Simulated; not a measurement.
# TiTe: what a guessed cell relaxes into

Where does this trial cell of TiTe go when cell and atoms are let free?

Method: DFT PBE, scalar-relativistic, plane waves, PAW.

## (1) The starting structure

The structure is tetragonal, space group P4/mmm (No. 123). The conventional cell has a = 4.062 Å, b = 4.062 Å, c = 7.119 Å, α = 90.00°, β = 90.00°, γ = 90.00°. Ti (site symmetry 4/mmm) is surrounded by 8 Te at 3.34 Å and 2 Ti at 3.56 Å. Ti (site symmetry 4/mmm) has 8 Te at 3.41 Å and 2 Ti at 3.56 Å as nearest neighbours. Te (site symmetry 4mm) is surrounded by 8 Ti at 3.34 to 3.41 Å and 1 Te at 3.43 Å.

Coordinates:

```cif
data_structure
_symmetry_space_group_name_H-M 'P 1'
_symmetry_Int_Tables_number 1
_cell_length_a 4.0622
_cell_length_b 4.0622
_cell_length_c 7.1190
_cell_angle_alpha 90.000
_cell_angle_beta 90.000
_cell_angle_gamma 90.000
_cell_volume 117.47
loop_
_atom_site_label
_atom_site_type_symbol
_atom_site_fract_x
_atom_site_fract_y
_atom_site_fract_z
_atom_site_occupancy
Ti1 Ti 0.00000 0.00000 0.00000 1
Ti2 Ti 0.00000 0.00000 0.50000 1
Te1 Te 0.50000 0.50000 0.24067 1
Te2 Te 0.50000 0.50000 0.75933 1
```

A structure generator made this guess: random cell by space group and Wyckoff sites (P4/mmm, No. 123). The dimensions are guesses.

## (2) The guess as it stands, on a coarse mesh

input.yaml reads:

```yaml
crystal:
  lattice:
    - [4.06220663, 0.0, 0.0]
    - [0.0, 4.06220663, 0.0]
    - [0.0, 0.0, 7.11896692]
  atoms:
    - { symbol: Ti, position: [0.0, 0.0, 0.0] }
    - { symbol: Ti, position: [0.0, 0.0, 0.5] }
    - { symbol: Te, position: [0.5, 0.5, 0.24067449] }
    - { symbol: Te, position: [0.5, 0.5, 0.75932551] }
basis:
  ecutwfc: 420
kpoints:
  mp_grid: { grid: [4, 4, 4] }
hamiltonian:
  xc: pbe
scf:
  occupations: { method: gaussian, width: 0.1 }
  lower_state_search: "off"
output:
  forces: true
  stress: true
  eigenvalues: true
```

The run is started by

```sh
$ dft run input.yaml --threads 1 --pin off --max-ram 2560MiB --backend cpu --events-out ev --progress --plain --runs-dir out
```

What it wrote, cut to the lines that bear on the results:

```text
Warning: RAYON_NUM_THREADS=1 ignored (pool sized by the plan → 1); use --threads N
[...]
Pseudopotentials: kind: paw
Pseudopotential: Ti, paw, valence charge 12, recommended cutoff 420 eV (normal), Ti.paw
Pseudopotential: Te, paw, valence charge 16, recommended cutoff 420 eV (normal), Te.paw
Functional definition: PBE
[...]
Crystal: 4 atoms, lattice volume = 117.474 Å³
Basis set: ecut = 420 eV, 2311 PW (Γ), exchange–correlation on 60×60×96 points (8 copies of the dense FFT grid, shifted against one another)
Bands: 34, of which v1, the nominal top of the filled ones, is band 28 counted from 1 (27 counted from 0)
Symmetry: 16 space group operations
Space group: P4/mmm (ITA 123), of the structure as read, at distance tolerance 4.9e-5 Å
[...]
SCF converged after 8 iterations
Free energy (F): -18958.108970 eV
[...]
E sigma→0 (E₀):  -18958.090366 eV
Entropy (-TS):   -0.037208 eV (-9.302 meV/atom)
Fermi energy:    9.116259 eV
[...]
--- Forces (eV/Å), atoms counted from 1 ---
  atom   1  Ti    -0.00000000     0.00000000     0.00000000
  atom   2  Ti     0.00000000    -0.00000000     0.00000000
  atom   3  Te     0.00000000     0.00000000     0.35578009
  atom   4  Te     0.00000000     0.00000000    -0.35578009
[...]
--- Stress (GPa, compression-positive) ---
      -17.064346       0.000000       0.000000
        0.000000     -17.064346       0.000000
        0.000000       0.000000      -8.166932
  P = ⅓ Tr σ = -14.0985 GPa (-140.985 kbar)
--- Band table (eV; the first three rows and the last of 18) ---
[...]
```

Run time: 4.5 s. Hardware: 1 thread of Intel Xeon at 2.70GHz, shared host; peak memory 0.41 GiB.

From the probe: pressure -14.1 GPa, largest force 0.36 eV/Å, gap on this mesh none (metal). A cheap, loose relaxation comes first.

(Continued in part 2 of 3.)
